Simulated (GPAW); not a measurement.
The system is PtSe.

```
Pt Se
1.0
     0.00000    2.79841    2.79841
     2.79841    0.00000    2.79841
     2.79841    2.79841    0.00000
Pt Se
1 1
Cartesian
  2.7984 2.7984 2.7984
  0.0000 0.0000 0.0000
```

The cell comes from a database or a generator and needn't be the stable form of this composition.

```yaml
Program: GPAW 26.7.0
Task: relaxation of cell and atoms
Functional: BLYP
Dispersion: D3
Potentials_or_basis: PAW data sets generated in the run's folder for this functional
Cutoff: 600 eV
Basis: pw
k_mesh: 8 × 8 × 8
Occupations: fermi-dirac, width 0.05 eV
Spin: no spin polarisation
```

At the start: pressure -14.2 GPa; volume 21.91 Å³/atom.

Question: How do energy, volume and symmetry change on relaxing?

Answer: Over 5 steps the energy falls by 157.4 meV/atom and the volume is 18.86 Å³/atom (-13.9 %); space group Fm-3m (No. 225, to 0.05 Å).

The path:
| step | energy change (eV) | largest force (eV/Å) | pressure (GPa) | volume (Å³) |
| --- | --- | --- | --- | --- |
| 1 | 0.0000 | 0.0000 | -14.18 | 43.83 |
| 2 | -0.1432 | 0.0000 | -11.39 | 42.05 |
| 3 | -0.2991 | 0.0000 | 4.49 | 36.56 |
| 4 | -0.3145 | 0.0000 | -0.63 | 37.89 |
| 5 | -0.3148 | 0.0000 | -0.02 | 37.72 |

Final structure:
```yaml
crystal:
  lattice:
    - [0.00000, 2.66180, 2.66180]
    - [2.66180, 0.00000, 2.66180]
    - [2.66180, 2.66180, 0.00000]
  atoms:
    - { symbol: Pt, position: [0.50000, 0.50000, 0.50000] }
    - { symbol: Se, position: [0.00000, 0.00000, 0.00000] }
```

Caveat: the real-space grid changes only in steps as the cell moves; pairwise dispersion overbinds metals, which lowers pressure and volume.

A run of the BLYP+D3 cell relaxation behind this (2 atoms in its input) needed 97 s of wall time on one thread of Arm Neoverse V1. The host was shared with other jobs.
